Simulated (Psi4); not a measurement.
# BHLYP/def2-TZVPP run of CH2Se (methaneselone), part 2 of 2

Psi4 1.11.

### 3 The triplet: a single-point energy at UBHLYP/def2-TZVPP

Input file job.py:

```python
import psi4

psi4.set_memory(2200000000)
psi4.set_num_threads(1)
psi4.set_output_file('run.log', False)

molecule = psi4.geometry("""
0 3
C
Se 1 1.740556
H 1 1.087167 2 121.78036
H 1 1.08716 3 116.43833 2 179.99851
symmetry c1
""")

options = {'basis': 'def2-TZVPP', 'reference': 'uks', 'puream': True, 'e_convergence': 1e-09, 'd_convergence': 1e-08, 'scf_type': 'pk', 'dft_radial_points': 99, 'dft_spherical_points': 590, 'maxiter': 100}
psi4.set_options(options)

e_tot, wfn = psi4.energy("BHHLYP", return_wfn=True)
psi4.oeprop(wfn, "MAYER_INDICES", "QUADRUPOLE", "DIPOLE")
print('E =', round(e_tot, 9))
```

Run with:

```bash
$ python job.py
```

run.log:

```text
h
    h
    h

    -----------------------------------------------------------------------

    Memory:     2.0 GiB
    Threads:    1
                ecpint, einsums, f̶o̶r̶t̶e̶, gauxc, gcp, g̶d̶m̶a̶, geometric, g̶p̶u̶_̶d̶f̶c̶c̶,
                i̶n̶t̶e̶g̶r̶a̶t̶o̶r̶x̶x̶, i̶p̶i̶, libefp, m̶d̶i̶, m̶p̶2̶d̶, m̶r̶c̶c̶, ooo,
                o̶p̶e̶n̶f̶e̶r̶m̶i̶o̶n̶p̶s̶i̶4̶, pcmsolver, p̶s̶i̶4̶f̶o̶c̶k̶c̶i̶, p̶s̶i̶x̶a̶s̶,
                p̶y̶e̶i̶n̶s̶u̶m̶s̶, r̶e̶s̶p̶, s̶i̶m̶i̶n̶t̶, s̶n̶s̶m̶p̶2̶,
                v̶2̶r̶d̶m̶_̶c̶a̶s̶s̶c̶f̶

   => Loading Basis Set <=

    Name: DEF2-TZVPP
    Role: ORBITAL
    Keyword: BASIS

         ---------------------------------------------------------
                                   SCF
                              UKS Reference
                        1 Threads,   2098 MiB Core
         ---------------------------------------------------------

  ==> Geometry <==

    Molecular point group: c1
    Full point group: C1

    Geometry (in Angstrom), charge = 0, multiplicity = 3:

       Center              X                  Y                   Z               Mass
    ------------   -----------------  -----------------  -----------------  -----------------
         C            0.000000271614    -0.000000165707    -1.468560365113    12.000000000000
         SE           0.000000271614    -0.000000165707     0.271995634887    79.916521800000
         H            0.000000271614     0.924171445764    -2.041132560073     1.007825032230
         H           -0.000025043567    -0.924156332819    -2.041144196310     1.007825032230

  Running in c1 symmetry.

  Rotational constants: A =      9.79227  B =      0.41945  C =      0.40222 [cm^-1]
  Rotational constants: A = 293564.86248  B =  12574.71937  C =  12058.21129 [MHz]
  Nuclear repulsion =   82.595057659171218

  Charge       = 0
  Multiplicity = 3
  Electrons    = 42
  Nalpha       = 22
  Nbeta        = 20

  ==> Algorithm <==

  SCF Algorithm Type is PK.
  DIIS enabled.
  MOM disabled.
  Fractional occupation disabled.
  Guess Type is SAD.
  Energy threshold   = 1.00e-09
  Density threshold  = 1.00e-08
  Integral threshold = 1.00e-12

  ==> Primary Basis <==

  Basis Set: DEF2-TZVPP
    Blend: DEF2-TZVPP
    Number of shells: 39
    Number of basis functions: 107
    Number of Cartesian functions: 121
    Spherical Harmonics?: true
    Max angular momentum: 3

  ==> DFT Potential <==

   => LibXC <=

    Version 7.1.2

   => Composite Functional: BHANDHLYP <=

    BHandHLYP Hyb-GGA Exchange-Correlation Functional

    Defined through Gaussian implementation.

    Deriv               =              1
    GGA                 =           TRUE
    Meta                =          FALSE

    Exchange Hybrid     =           TRUE
    MP2 Hybrid          =          FALSE

   => Exchange Functionals <=

    0.5000         Becke 88

   => Exact (HF) Exchange <=

    0.5000               HF

   => Correlation Functionals <=

    1.0000   Lee, Yang & Parr

   => LibXC Density Thresholds  <==

    XC_HYB_GGA_XC_BHANDHLYP:  1.00E-15

   => Molecular Quadrature <=

    Radial Scheme          =       TREUTLER
    Pruning Scheme         =           NONE
    Nuclear Scheme         =       TREUTLER

    Blocking Scheme        =         OCTREE
    BS radius alpha        =              1
    Pruning alpha          =              1
    Radial Points          =             99
    Spherical Points       =            590
    Total Points           =         221769
    Total Blocks           =           1674
    Max Points             =            256
    Max Functions          =            106
    Weights Tolerance      =       1.00E-15

  ==> Integral Setup <==

  Using in-core PK algorithm.
   Calculation information:
      Number of atoms:                   4
      Number of AO shells:              39
      Number of primitives:             75
      Number of atomic orbitals:       121
      Number of basis functions:       107

      Integral cutoff                 1.00e-12
      Number of threads:                 1

  Performing in-core PK
  Using 33391062 doubles for integral storage.
  We computed 291452 shell quartets total.
  Whereas there are 304590 unique shell quartets.

  ==> DiskJK: Disk-Based J/K Matrices <==

    J tasked:                  Yes
    K tasked:                  Yes
    wK tasked:                  No
    Memory [MiB]:             1000
    Schwarz Cutoff:          1E-12

  Cached 50.0% of DFT collocation blocks in 0.291 [GiB].

  Minimum eigenvalue in the overlap matrix is 6.0530835795E-04.
  Reciprocal condition number of the overlap matrix is 9.8432613084E-05.
    Using symmetric orthogonalization.

  ==> Pre-Iterations <==

  SCF Guess: Superposition of Atomic Densities via on-the-fly atomic UHF (no occupation information).

   -------------------------
    Irrep   Nso     Nmo
   -------------------------
     A        107     107
   -------------------------
    Total     107     107
   -------------------------

  ==> Iterations <==

                        Total Energy        Delta E     RMS |[F,P]|

   @UKS iter SAD: -2437.82872488008661   -2.43783e+03   0.00000e+00
   @UKS iter   1: -2440.16573683870593   -2.33701e+00   1.78457e-02 ADIIS/DIIS
   @UKS iter   2: -2440.38048730153787   -2.14750e-01   1.50474e-02 ADIIS/DIIS
   @UKS iter   3: -2440.74442855739289   -3.63941e-01   4.37523e-04 ADIIS/DIIS
   @UKS iter   4: -2440.74572358645219   -1.29503e-03   1.66709e-04 ADIIS/DIIS
   @UKS iter   5: -2440.74598648578512   -2.62899e-04   6.54554e-05 DIIS
   @UKS iter   6: -2440.74607832469883   -9.18389e-05   4.61714e-05 DIIS
   @UKS iter   7: -2440.74611535631175   -3.70316e-05   9.75636e-06 DIIS
   @UKS iter   8: -2440.74611856525462   -3.20894e-06   3.19058e-06 DIIS
   @UKS iter   9: -2440.74611872467813   -1.59424e-07   4.85476e-07 DIIS
   @UKS iter  10: -2440.74611872882315   -4.14502e-09   1.17224e-07 DIIS
   @UKS iter  11: -2440.74611872903643   -2.13277e-10   2.16153e-08 DIIS
   @UKS iter  12: -2440.74611872904416   -7.73070e-12   4.82807e-09 DIIS
  Energy and wave function converged.

  ==> Post-Iterations <==

   Electrons on quadrature grid:
      Nalpha   =   21.9999999905 ; deviation = -9.532e-09
      Nbeta    =   20.0000000047 ; deviation = 4.656e-09
      Ntotal   =   41.9999999951 ; deviation = -4.875e-09

   @Spin Contamination Metric:   1.141355880E-02
   @S^2 Expected:                2.000000000E+00
   @S^2 Observed:                2.011413559E+00
   @S   Expected:                1.000000000E+00
   @S   Observed:                1.000000000E+00

    Orbital Energies [Eh]
    ---------------------

    Alpha Occupied:

       1A   -456.572252     2A    -59.075509     3A    -52.959275
       4A    -52.954752     5A    -52.954512     6A    -10.602137
       7A     -8.259986     8A     -6.130066     9A     -6.119344
      10A     -6.115886    11A     -2.342134    12A     -2.340254
      13A     -2.335975    14A     -2.330176    15A     -2.330084
      16A     -0.894049    17A     -0.702113    18A     -0.523643
      19A     -0.448338    20A     -0.388712    21A     -0.336991
      22A     -0.227378

    Alpha Virtual:

      23A      0.071300    24A      0.115446    25A      0.131757
      26A      0.181050    27A      0.224004    28A      0.237207
      29A      0.255660    30A      0.276089    31A      0.277818
      32A      0.285751    33A      0.299238    34A      0.332939
      35A      0.383338    36A      0.461924    37A      0.490129
      38A      0.570148    39A      0.601557    40A      0.627338
      41A      0.796594    42A      0.866661    43A      0.878980
      44A      0.927835    45A      0.937796    46A      1.055184
      47A      1.061031    48A      1.078677    49A      1.166286
      50A      1.204512    51A      1.263161    52A      1.285980
      53A      1.324004    54A      1.354804    55A      1.389661
      56A      1.413305    57A      1.427851    58A      1.459929
      59A      1.477610    60A      1.507919    61A      1.524589
      62A      1.547169    63A      1.570843    64A      1.574585
      65A      1.693918    66A      1.832020    67A      1.832107
      68A      1.947605    69A      2.056555    70A      2.273056
      71A      2.653230    72A      2.768005    73A      2.777130
      74A      2.845481    75A      3.052963    76A      3.088517
      77A      3.118575    78A      3.127974    79A      3.148648
      80A      3.279925    81A      3.296419    82A      3.439645
      83A      3.442676    84A      3.578227    85A      3.593890
      86A      3.604361    87A      3.656324    88A      3.677682
      89A      3.749355    90A      3.761141    91A      3.884179
      92A      3.887029    93A      3.978066    94A      4.026645
      95A      4.114020    96A      4.188287    97A      4.309472
      98A      4.731293    99A      4.765519   100A      4.794430
     101A      4.986788   102A      5.150970   103A      5.326954
     104A      5.453472   105A      5.619586   106A      7.369173
     107A     23.162496

    Beta Occupied:

       1A   -456.569044     2A    -59.073642     3A    -52.953727
       4A    -52.952510     5A    -52.951774     6A    -10.588371
       7A     -8.254273     8A     -6.117928     9A     -6.115171
      10A     -6.110427    11A     -2.335782    12A     -2.334716
      13A     -2.328810    14A     -2.327724    15A     -2.326579
      16A     -0.845066    17A     -0.645011    18A     -0.497082
      19A     -0.424071    20A     -0.318573

    Beta Virtual:

      21A     -0.114312    22A     -0.008261    23A      0.087652
      24A      0.120182    25A      0.136463    26A      0.187546
      27A      0.232205    28A      0.247287    29A      0.275445
      30A      0.299943    31A      0.305296    32A      0.312048
      33A      0.336420    34A      0.360553    35A      0.409173
      36A      0.469372    37A      0.510847    38A      0.585723
      39A      0.619108    40A      0.655794    41A      0.805510
      42A      0.876345    43A      0.901408    44A      0.942651
      45A      0.952747    46A      1.070974    47A      1.077757
      48A      1.093195    49A      1.192148    50A      1.242483
      51A      1.285124    52A      1.299176    53A      1.335383
      54A      1.384583    55A      1.425690    56A      1.434144
      57A      1.452600    58A      1.492649    59A      1.498679
      60A      1.528645    61A      1.561848    62A      1.569723
      63A      1.587261    64A      1.602900    65A      1.709572
      66A      1.853369    67A      1.854734    68A      1.966262
      69A      2.065594    70A      2.290390    71A      2.665580
      72A      2.776645    73A      2.806704    74A      2.872506
      75A      3.093763    76A      3.094061    77A      3.147307
      78A      3.155110    79A      3.166727    80A      3.296405
      81A      3.321421    82A      3.451541    83A      3.456566
      84A      3.595506    85A      3.612087    86A      3.614762
      87A      3.668168    88A      3.698212    89A      3.756741
      90A      3.771320    91A      3.894939    92A      3.897099
      93A      3.981351    94A      4.034353    95A      4.123207
      96A      4.195700    97A      4.315076    98A      4.748162
      99A      4.772764   100A      4.800624   101A      5.009237
     102A      5.156032   103A      5.334585   104A      5.460567
     105A      5.626590   106A      7.378879   107A     23.173570

    Final Occupation by Irrep:
              A
    DOCC [    20 ]
    SOCC [     2 ]
    NA   [    22 ]
    NB   [    20 ]

  @UKS Final Energy: -2440.74611872904416

   => Energetics <=

    Nuclear Repulsion Energy =             82.5950576591712178
    One-Electron Energy =               -3560.0134441257696380
    Two-Electron Energy =                1084.2999994961983248
    DFT Exchange-Correlation Energy =     -47.6277317586442379
    Empirical Dispersion Energy =           0.0000000000000000
    VV10 Nonlocal Energy =                  0.0000000000000000
    Total Energy =                      -2440.7461187290441558

  UHF NO Occupations:
  HONO-2 :   20  A 1.9973402
  HONO-1 :   21  A 1.0000000
  HONO-0 :   22  A 1.0000000
  LUNO+0 :   23  A 0.0026598
  LUNO+1 :   24  A 0.0019642
  LUNO+2 :   25  A 0.0007368
  LUNO+3 :   26  A 0.0002199

Computation Completed

Properties will be evaluated at   0.000000,   0.000000,   0.000000 [a0]

Properties computed using the SCF density matrix

 Multipole Moments:

 ------------------------------------------------------------------------------------
     Multipole            Electronic (a.u.)      Nuclear  (a.u.)        Total (a.u.)
 ------------------------------------------------------------------------------------

 L = 1.  Multiply by 2.5417464519 to convert [e a0] to [Debye]
 Dipole X            :          0.0000173           -0.0000263           -0.0000090
 Dipole Y            :         -0.0000153            0.0000160            0.0000007
 Dipole Z            :          6.7079413           -6.8895396           -0.1815984
 Magnitude           :                                                    0.1815984

 ------------------------------------------------------------------------------------

	total time  =         20 seconds =       0.33 minutes

Properties will be evaluated at   0.000000,   0.000000,   0.000000 [a0]
OEProp: No title given, name of density matrix used for the following properties is 'SCF alpha density'

 Multipole Moments:

 ------------------------------------------------------------------------------------
     Multipole            Electronic (a.u.)      Nuclear  (a.u.)        Total (a.u.)
 ------------------------------------------------------------------------------------

 L = 1.  Multiply by 2.5417464519 to convert [e a0] to [Debye]
 Dipole X            :          0.0000173           -0.0000263           -0.0000090
 Dipole Y            :         -0.0000153            0.0000160            0.0000007
 Dipole Z            :          6.7079413           -6.8895396           -0.1815984
 Magnitude           :                                                    0.1815984

 L = 2.  Multiply by 1.3450342976 to convert [e a0^2] to [Debye ang]
 Quadrupole XX       :        -20.5271480            0.0000000          -20.5271480
 Quadrupole XY       :         -0.0000356            0.0000835            0.0000479
 Quadrupole XZ       :         -0.0001392            0.0001810            0.0000418
 Quadrupole YY       :        -23.1246022            6.0999422          -17.0246600
 Quadrupole YZ       :          0.0000726           -0.0000720            0.0000006
 Quadrupole ZZ       :       -102.3944085           84.9480770          -17.4463315
 Traceless XX        :         28.1549049          -30.3493397           -2.1944348
 Traceless YY        :         25.5574507          -24.2493975            1.3080531
 Traceless ZZ        :        -53.7123556           54.5987372            0.8863817

 ------------------------------------------------------------------------------------

  Mayer Bond Indices:

  Total Bond Index:
  Irrep: 1 Size: 4 x 4

                 1                   2                   3                   4

    1     0.00000000000000     1.41460534540677     0.97685966981770     0.97686071462226
    2     1.41460534540677     0.00000000000000     0.03169174331538     0.03169099963692
    3     0.97685966981770     0.03169174331538     0.00000000000000     0.00191219220738
    4     0.97686071462226     0.03169099963692     0.00191219220738     0.00000000000000

  Alpha Contribution:
  Irrep: 1 Size: 4 x 4

                 1                   2                   3                   4

    1     0.00000000000000     0.52317030086884     0.50768258433567     0.50768266905208
    2     0.52317030086884     0.00000000000000     0.00449109552948     0.00449120610262
    3     0.50768258433567     0.00449109552948     0.00000000000000     0.00018807318391
    4     0.50768266905208     0.00449120610262     0.00018807318391     0.00000000000000

  Beta Contribution:
  Irrep: 1 Size: 4 x 4

                 1                   2                   3                   4

    1     0.00000000000000     0.89143504453793     0.46917708548203     0.46917804557018
    2     0.89143504453793     0.00000000000000     0.02720064778590     0.02719979353429
    3     0.46917708548203     0.02720064778590     0.00000000000000     0.00172411902347
    4     0.46917804557018     0.02719979353429     0.00172411902347     0.00000000000000

  Atomic Valences:

 #  #
 Irrep: 1
      1:    3.368325729846741
      2:    1.477988088359073
      3:    1.010463605340462
      4:    1.010463906466557
```

The script printed:

```text
E = -2440.746118729
```

Wall time 23 s (1 thread of AMD EPYC 7R43 (Zen 3), shared host); peak memory 0.79 GiB.

### 4 Results

This closing draws on all 2 parts.

Level: BHLYP/def2-TZVPP.

```
                                        quantity           value
                           singlet: total energy  -2440.79287 Eh
                          singlet: dipole moment          1.66 D
                            singlet: HOMO energy        -7.44 eV
                            singlet: LUMO energy        -1.74 eV
                          singlet: HOMO–LUMO gap         5.69 eV
               singlet: largest force on an atom      0.381 eV/Å
                           triplet: total energy  -2440.74612 Eh
                          triplet: dipole moment          0.46 D
     triplet: HOMO energy (highest over α and β)        -6.19 eV
      triplet: LUMO energy (lowest over α and β)        -3.11 eV
                                   triplet: ⟨S²⟩           2.011
vertical energy of the triplet above the singlet        1.272 eV
```

**Reading.** At this shape the triplet lies 1.27 eV (123 kJ/mol) above the singlet. The largest force (singlet) is 0.38 eV/Å: the shape isn't a stationary point for this species at this level.
